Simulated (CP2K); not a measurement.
**GFN1-xTB run of Si2H4SClF (SMILES F[SiH2]S[SiH2]Cl)**

What is the vertical electron affinity of Si2H4SClF at GFN1-xTB? 

The calculation is run with CP2K 2026.2.

3 further runs of the same task are left out: 3 that didn't finish.

## (1) Starting point

The species is Si2H4SClF (9 atoms), meant as a singlet with charge 0. As SMILES, `F[SiH2]S[SiH2]Cl`. The coordinates come from a GFN2-xTB relaxation. This is one conformer, not always the lowest.

Bond lengths: F1–Si2 1.608 Å, Si2–S3 2.137 Å, S3–Si4 2.157 Å, Si4–Cl5 1.996 Å, Si2–H6 1.443 Å, Si2–H7 1.448 Å, Si4–H8 1.453 Å, Si4–H9 1.455 Å. Some angles: F1–Si2–S3 108.5°, Si2–S3–Si4 103.3°, S3–Si4–Cl5 106.6°, F1–Si2–H6 107.6°, F1–Si2–H7 104.0°, S3–Si2–H6 106.1°, S3–Si2–H7 111.4°, S3–Si4–H8 108.7°, S3–Si4–H9 107.7°, Cl5–Si4–H8 110.6°.

## (2) Energy and gradient at GFN1-xTB

File molecule.xyz:

```xyz
9

F      0.591440    -1.136890    -1.748860
Si    -0.898310    -0.901970    -1.191620
S     -0.793330    -0.602830     0.921850
Si     0.778660     0.858110     1.139910
Cl     0.860320     1.323570     3.078750
H     -1.635190    -2.127030    -1.386090
H     -1.343090     0.295310    -1.873660
H      2.030690     0.264910     0.703650
H      0.408820     2.026840     0.356070
```

File calc.py:

```python
import numpy as np
from ase.io import read
from ase.calculators.cp2k import CP2K

atoms = read("molecule.xyz")
atoms.set_cell([15.7, 16.2, 17.0])
atoms.center()
inp = """
&FORCE_EVAL
  METHOD Quickstep
  &DFT
    CHARGE 0
    MULTIPLICITY 1
    &QS
      METHOD XTB
      EPS_DEFAULT 1.0E-10
      &XTB
        GFN_TYPE 1
        CHECK_ATOMIC_CHARGES F
      &END XTB
    &END QS
    &POISSON
      PERIODIC NONE
      POISSON_SOLVER ANALYTIC
    &END POISSON
    &SCF
      SCF_GUESS ATOMIC
      EPS_SCF 1.0E-06
      MAX_SCF 150
      &DIAGONALIZATION
        ALGORITHM STANDARD
      &END DIAGONALIZATION
      &MIXING
        METHOD BROYDEN_MIXING
        ALPHA 0.4
        NBUFFER 8
      &END MIXING
    &END SCF
    &PRINT
      &MOMENTS
        PERIODIC F
        REFERENCE COM
        MAX_MOMENT 1
      &END MOMENTS
      &MO ON
        ENERGIES T
        OCCUPATION_NUMBERS T
        NDIGITS 6
        &EACH
          QS_SCF 0
        &END EACH
        ADD_LAST NUMERIC
      &END MO
      &HIRSHFELD OFF
      &END HIRSHFELD
    &END PRINT
  &END DFT
  &SUBSYS
  &END SUBSYS
&END FORCE_EVAL
"""
cp2k = CP2K(command="cp2k.psmp -s", label="qs", inp=inp, basis_set=None, basis_set_file=None, potential_file=None, pseudo_potential=None, xc=None, cutoff=None, max_scf=None, charge=None, uks=False,
            force_eval_method=None, print_level="LOW", poisson_solver=None, stress_tensor=False)
atoms.calc = cp2k
print("E / eV:", round(atoms.get_potential_energy(), 6))
forces = atoms.get_forces()
print(np.array2string(forces, precision=5, suppress_small=True))
print("largest force / (eV/A): %.4f" % np.linalg.norm(forces, axis=1).max())
```

Command:

```bash
OMP_NUM_THREADS=1 python calc.py
```

The program printed:

```text
E / eV: -523.092464
[[-0.45448 -0.03417 -0.0641 ]
 [ 0.55079  0.16395  0.89252]
 [ 0.51158  0.41109 -0.64572]
 [-0.82913 -0.72934 -0.27274]
 [ 0.08275  0.09184  0.1815 ]
 [-0.0093   0.09424 -0.12965]
 [-0.07868 -0.2148  -0.12132]
 [-0.00746  0.20814  0.0626 ]
 [ 0.23393  0.00904  0.09691]]
largest force / (eV/A): 1.1374
```

qs.out:

```text
CP2K| version string:                                       CP2K version 2026.2
 CP2K| Input file name                                                    qs.inp

 GLOBAL| Basis set file name                                           BASIS_SET
 GLOBAL| Potential file name                                           POTENTIAL
 GLOBAL| Coordinate file name                                      __STD_INPUT__
 GLOBAL| Method name                                                        CP2K
 GLOBAL| Project name                                                         qs
 GLOBAL| Run type                                                   ENERGY_FORCE
 GLOBAL| FFT library                                                       FFTW3
 GLOBAL| Diagonalization library                                       ScaLAPACK
 GLOBAL| Global print level                                                  LOW
 GLOBAL| Total number of message passing processes                             1
 GLOBAL| Number of threads for this process                                    1
 GLOBAL| CPU model name                                                  UNKNOWN

 GENERATE|  Preliminary Number of Bonds generated:                             0
 GENERATE|  Achieved consistency in connectivity generation.

[... 3 lines left out ...]
 *** WARNING in qs_kind_types.F:2330 :: Information provided in the input ***
[... 5 lines left out ...]
 *** WARNING in qs_kind_types.F:2330 :: Information provided in the input ***
[... 46 lines left out ...]
  Step     Update method      Time    Convergence         Total energy    Change
[... 68 lines left out ...]
  Core Hamiltonian energy:                                    -19.32311657298494
[... 1 line left out ...]
  Electronic energy:                                            0.01312920614119
[... 1 line left out ...]
  Dispersion energy:                                           -0.00414753821003
[... 4 lines left out ...]
 TB_DIPOLE| Dipole type                                             non-periodic
[... 1 line left out ...]
 TB_DIPOLE| Moment [a.u.]          -0.35450675       0.21497968      -0.01261921
[... 1 line left out ...]
 TB_DIPOLE| Derivative [a.u.]       0.00000000       0.00000000       0.00000000
[... 38 lines left out ...]
 -------------------------------------------------------------------------------
```

Run time: 1.1 s. Hardware: 1 thread of Arm Neoverse V1, shared host.

## (3) The doublet anion at the same level

molecule.xyz is that of step 2.

File cp2k_ase.py:

```python
import numpy as np
from ase.io import read
from ase.calculators.cp2k import CP2K

atoms = read("molecule.xyz")
atoms.set_cell([15.7, 16.2, 17.0])
atoms.center()
inp = """
&FORCE_EVAL
 METHOD Quickstep
 &DFT
  CHARGE -1
  MULTIPLICITY 2
  LSD T
  &QS
   METHOD XTB
   EPS_DEFAULT 1.0E-10
   &XTB
    GFN_TYPE 1
    CHECK_ATOMIC_CHARGES F
   &END XTB
  &END QS
  &POISSON
   PERIODIC NONE
   POISSON_SOLVER ANALYTIC
  &END POISSON
  &SCF
   SCF_GUESS ATOMIC
   EPS_SCF 1.0E-06
   MAX_SCF 150
   ADDED_MOS 4
   &DIAGONALIZATION
    ALGORITHM STANDARD
   &END DIAGONALIZATION
   &MIXING
    METHOD BROYDEN_MIXING
    ALPHA 0.4
    NBUFFER 8
   &END MIXING
  &END SCF
  &PRINT
   &MOMENTS
    PERIODIC F
    REFERENCE COM
    MAX_MOMENT 1
   &END MOMENTS
   &MO ON
    ENERGIES T
    OCCUPATION_NUMBERS T
    NDIGITS 6
    &EACH
     QS_SCF 0
    &END EACH
    ADD_LAST NUMERIC
   &END MO
   &HIRSHFELD OFF
   &END HIRSHFELD
  &END PRINT
 &END DFT
 &SUBSYS
 &END SUBSYS
&END FORCE_EVAL
"""
calc = CP2K(command="cp2k.psmp -s", label="mol", inp=inp, basis_set=None, basis_set_file=None, potential_file=None, pseudo_potential=None, xc=None, cutoff=None, max_scf=None, charge=None, uks=False,
            force_eval_method=None, print_level="LOW", poisson_solver=None, stress_tensor=False)
atoms.calc = calc
e = atoms.get_potential_energy()
f = atoms.get_forces()
print(f"energy = {e:.6f} eV")
print("forces (eV/angstrom):")
for s, v in zip(atoms.get_chemical_symbols(), f):
    print(f"{s:2s} {v[0]:10.5f} {v[1]:10.5f} {v[2]:10.5f}")
```

Command:

```bash
OMP_NUM_THREADS=1 python cp2k_ase.py
```

The program printed:

```text
energy = -525.886142 eV
forces (eV/angstrom):
F     0.89833   -0.36196   -0.26726
Si   -1.78882    0.40720    1.22914
S     0.74983    0.57766   -0.98948
Si   -0.69025   -1.81250   -2.00078
Cl    0.52060    1.21868    2.49332
H     0.22765   -0.17036   -0.67527
H    -0.01707   -0.30142   -0.20800
H    -0.06904    0.37489    0.08092
H     0.16877    0.06780    0.33741
```

mol.out:

```text
CP2K| version string:                                       CP2K version 2026.2
 CP2K| Input file name                                                   mol.inp

 GLOBAL| Basis set file name                                           BASIS_SET
 GLOBAL| Potential file name                                           POTENTIAL
 GLOBAL| Coordinate file name                                      __STD_INPUT__
 GLOBAL| Method name                                                        CP2K
 GLOBAL| Project name                                                        mol
 GLOBAL| Run type                                                   ENERGY_FORCE
 GLOBAL| FFT library                                                       FFTW3
 GLOBAL| Diagonalization library                                       ScaLAPACK
 GLOBAL| Global print level                                                  LOW
 GLOBAL| Total number of message passing processes                             1
 GLOBAL| Number of threads for this process                                    1
 GLOBAL| CPU model name                                                  UNKNOWN

 GENERATE|  Preliminary Number of Bonds generated:                             0
 GENERATE|  Achieved consistency in connectivity generation.

[... 3 lines left out ...]
 *** WARNING in qs_kind_types.F:2330 :: Information provided in the input ***
[... 5 lines left out ...]
 *** WARNING in qs_kind_types.F:2330 :: Information provided in the input ***
[... 55 lines left out ...]
  Step     Update method      Time    Convergence         Total energy    Change
[... 44 lines left out ...]
  Core Hamiltonian energy:                                    -19.51616430860746
[... 1 line left out ...]
  Electronic energy:                                            0.10993736278021
[... 1 line left out ...]
  Dispersion energy:                                           -0.00414753821003
[... 4 lines left out ...]
 TB_DIPOLE| Dipole type                                             non-periodic
[... 1 line left out ...]
 TB_DIPOLE| Moment [a.u.]          -0.26992970       0.05529914       0.51998604
[... 1 line left out ...]
 TB_DIPOLE| Derivative [a.u.]       0.00000000       0.00000000       0.00000000
[... 51 lines left out ...]
 -------------------------------------------------------------------------------
```

It took 1.1 s on 1 thread of Arm Neoverse V1, shared host.

## (4) Results

Level: GFN1-xTB.

```
                                                    quantity          value
                             singlet Si2H4SClF: total energy   -19.22330 Eh
singlet Si2H4SClF: dipole moment (from atomic charges alone)         1.05 D
                              singlet Si2H4SClF: HOMO energy      -11.46 eV
                        singlet Si2H4SClF: dispersion energy  -10.89 kJ/mol
                                 doublet anion: total energy   -19.32596 Eh
           doublet anion: HOMO energy (highest over α and β)       -0.39 eV
            doublet anion: LUMO energy (lowest over α and β)       -0.39 eV
                            doublet anion: dispersion energy  -10.89 kJ/mol
           vertical electron affinity (to the doublet anion)       2.794 eV
```

At fixed nuclei the extra electron is bound by 2.79 eV (64 kcal/mol). A minimal valence basis can't be trusted even for the sign of an electron affinity. No empirical shift is applied, and without it xTB methods put this difference several eV too high. The dipole (singlet Si2H4SClF) comes from point charges on the atoms alone, without atomic dipoles, so it is partial.
